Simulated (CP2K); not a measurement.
# AlNH4O2 (SMILES [NH2][Al]([OH])[OH]): GFN1-xTB

Aim: the energy change on altering one bond length of AlNH4O2 at GFN1-xTB, from 2 runs. 

Program for the calculation: CP2K 2026.2.

2 further runs of the same task are left out: 2 set aside as unsound or not needed.

**1. Starting point**

The species is AlNH4O2 (8 atoms), meant as a singlet with charge 0. As SMILES, `[NH2][Al]([OH])[OH]`. The shape is that of a PBE0-D4/def2-TZVP optimisation. This is one conformer, not always the lowest.

Bond lengths: N1–Al2 1.760 Å, Al2–O3 1.695 Å, Al2–O4 1.692 Å, N1–H5 1.005 Å, N1–H6 1.006 Å, O3–H7 0.954 Å, O4–H8 0.955 Å. Angles: N1–Al2–O3 123.6°, N1–Al2–O4 117.6°, O3–Al2–O4 118.8°, Al2–N1–H5 126.0°, Al2–N1–H6 123.5°, Al2–O3–H7 124.8°, Al2–O4–H8 122.2°, H5–N1–H6 110.5°.

**2. A single-point energy at GFN1-xTB**

Input file molecule.xyz:

```xyz
8

N     -0.453400     1.370900     0.159000
Al     0.021900    -0.314300    -0.015200
O      1.569400    -0.806100    -0.500900
O     -1.140100    -1.496100     0.324200
H      0.132800     2.170000    -0.009000
H     -1.372600     1.662000     0.447700
H      2.287000    -0.213800    -0.712700
H     -0.952800    -2.429800     0.251200
```

Input file mol.inp:

```
&GLOBAL
    PROJECT_NAME mol
    RUN_TYPE ENERGY
    PRINT_LEVEL MEDIUM
&END GLOBAL

&FORCE_EVAL
    METHOD QUICKSTEP
    &DFT
        &QS
            METHOD XTB
            EPS_DEFAULT 1.0E-10
            &XTB
                GFN_TYPE TBLITE
                &TBLITE
                    METHOD GFN1
                &END TBLITE
                CHECK_ATOMIC_CHARGES F
            &END XTB
        &END QS
        &POISSON
            PERIODIC NONE
            POISSON_SOLVER ANALYTIC
        &END POISSON
        &SCF
            SCF_GUESS ATOMIC
            EPS_SCF 1.0E-06
            MAX_SCF 150
            ADDED_MOS 4
            &DIAGONALIZATION
                ALGORITHM STANDARD
            &END DIAGONALIZATION
            &MIXING
                METHOD DIRECT_P_MIXING
                ALPHA 0.4
            &END MIXING
            &SMEAR ON
                METHOD FERMI_DIRAC
                ELECTRONIC_TEMPERATURE [K] 300
            &END SMEAR
        &END SCF
        ! extra output
        &PRINT
            &MOMENTS
                PERIODIC F
                REFERENCE COM
                MAX_MOMENT 1
            &END MOMENTS
            &MO ON
                ENERGIES T
                OCCUPATION_NUMBERS T
                NDIGITS 6
                &EACH
                    QS_SCF 0
                &END EACH
                ADD_LAST NUMERIC
            &END MO
            &HIRSHFELD OFF
            &END HIRSHFELD
        &END PRINT
    &END DFT
    &SUBSYS
        &CELL
            ABC 15.7 16.6 13.2
            PERIODIC NONE
        &END CELL
        &TOPOLOGY
            COORD_FILE_NAME molecule.xyz
            COORD_FILE_FORMAT XYZ
            &CENTER_COORDINATES
            &END CENTER_COORDINATES
        &END TOPOLOGY
    &END SUBSYS
&END FORCE_EVAL
```

Command:

```sh
$ OMP_NUM_THREADS=1 cp2k.psmp -i mol.inp > mol.out 2>&1
```

What it wrote:

```text
CP2K| version string:                                       CP2K version 2026.2
[...]
 GLOBAL| Method name                                                        CP2K
[...]
 GLOBAL| Run type                                                         ENERGY
[...]
                             - Atoms:                                          8
[...]
                             - Spherical basis functions:                     29
[...]
 Number of electrons:                                                         24
[...]
  *** SCF run converged in    34 steps ***
[...]
  Fermi energy:                                                -0.25936798593323
[...]
 TB_DIPOLE| Moment [Debye]          0.87356323       1.38059988      -0.24682937
 TB_DIPOLE| Derivative [a.u.]       0.00000000       0.00000000       0.00000000
[...]
 ENERGY| Total FORCE_EVAL ( QS ) energy [hartree]            -16.173226484661761
[...]
```

It took 1.4 s on 1 thread of Intel Xeon Platinum 8375C at 2.90GHz (Ice Lake), shared host; peak memory 0.19 GiB.

**3. The distorted shape at the same level**

Input file molecule.xyz:

```xyz
8

N     -0.917641     1.518437     0.304707
Al    -0.442341    -0.166763     0.130507
O      1.569400    -0.806100    -0.500900
O     -1.604341    -1.348563     0.469907
H     -0.331441     2.317537     0.136707
H     -1.836841     1.809537     0.593407
H      2.287000    -0.213800    -0.712700
H     -1.417041    -2.282263     0.396907
```

Input file mol.inp:

```
&GLOBAL
 PROJECT_NAME mol
 RUN_TYPE ENERGY
 PRINT_LEVEL MEDIUM
&END GLOBAL

&FORCE_EVAL
 METHOD QS
 &DFT
  &QS
   METHOD XTB
   EPS_DEFAULT 1.0E-10
   &XTB
    GFN_TYPE TBLITE
    &TBLITE
     METHOD GFN1
    &END TBLITE
    CHECK_ATOMIC_CHARGES F
   &END XTB
  &END QS
  ! no periodic images
  &POISSON
   PERIODIC NONE
   POISSON_SOLVER ANALYTIC
  &END POISSON
  ! SCF settings
  &SCF
   SCF_GUESS ATOMIC
   EPS_SCF 1.0E-06
   MAX_SCF 150
   ADDED_MOS 4
   &DIAGONALIZATION
    ALGORITHM STANDARD
   &END DIAGONALIZATION
   &MIXING
    METHOD DIRECT_P_MIXING
    ALPHA 0.4
   &END MIXING
   &SMEAR ON
    METHOD FERMI_DIRAC
    ELECTRONIC_TEMPERATURE [K] 300
   &END SMEAR
  &END SCF
  &PRINT
   &MOMENTS
    PERIODIC F
    REFERENCE COM
    MAX_MOMENT 1
   &END MOMENTS
   &MO ON
    ENERGIES T
    OCCUPATION_NUMBERS T
    NDIGITS 6
    &EACH
     QS_SCF 0
    &END EACH
    ADD_LAST NUMERIC
   &END MO
   &HIRSHFELD OFF
   &END HIRSHFELD
  &END PRINT
 &END DFT
 &SUBSYS
  &CELL
   ABC 16.1 16.6 13.3
   PERIODIC NONE
  &END CELL
  &TOPOLOGY
   COORD_FILE_NAME molecule.xyz
   COORD_FILE_FORMAT XYZ
   &CENTER_COORDINATES
   &END CENTER_COORDINATES
  &END TOPOLOGY
 &END SUBSYS
&END FORCE_EVAL
```

Command:

```sh
$ OMP_NUM_THREADS=1 cp2k.psmp mol.inp > mol.out
```

What it wrote:

```text
CP2K| version string:                                       CP2K version 2026.2
[...]
 GLOBAL| Method name                                                        CP2K
[...]
 GLOBAL| Run type                                                         ENERGY
[...]
                             - Atoms:                                          8
[...]
                             - Spherical basis functions:                     29
[...]
 Number of electrons:                                                         24
[...]
  *** SCF run converged in    76 steps ***
[...]
  Fermi energy:                                                -0.33240941089230
[...]
 TB_DIPOLE| Moment [Debye]         -0.80902311       2.00613384       0.28275480
 TB_DIPOLE| Derivative [a.u.]       0.00000000       0.00000000       0.00000000
[...]
 ENERGY| Total FORCE_EVAL ( QS ) energy [hartree]            -16.129597384409426
[...]
```

Wall time 1.3 s (1 thread of Intel Xeon Platinum 8375C at 2.90GHz (Ice Lake), shared host); peak memory 0.2 GiB.

**4. Summary of results**

Level: GFN1-xTB.

| quantity | value |
| --- | --- |
| first shape: total energy | -16.17323 Eh |
| first shape: dipole moment (from atomic charges alone) | 1.65 D |
| first shape: HOMO energy | -10.71 eV |
| first shape: LUMO energy | -6.16 eV |
| first shape: HOMO–LUMO gap | 4.55 eV |
| first shape: dispersion energy | -4.50 kJ/mol |
| distorted shape: total energy | -16.12960 Eh |
| distorted shape: dipole moment (from atomic charges alone) | 2.18 D |
| distorted shape: HOMO energy | -11.27 eV |
| distorted shape: LUMO energy | -8.15 eV |
| distorted shape: HOMO–LUMO gap | 3.12 eV |
| distorted shape: dispersion energy | -4.31 kJ/mol |
| energy change with the Al2–O3 bond stretched from 1.695 to 2.203 Å | 1.187 eV |

In words: With the Al2–O3 bond stretched from 1.695 to 2.203 Å the energy rises by 1.19 eV (27 kcal/mol). The first shape isn't relaxed at this level, so the change isn't measured from a minimum. The dipole (first shape) comes from point charges on the atoms alone, without atomic dipoles, so it is partial. The dipole (distorted shape) comes from point charges on the atoms alone, without atomic dipoles, so it is partial.
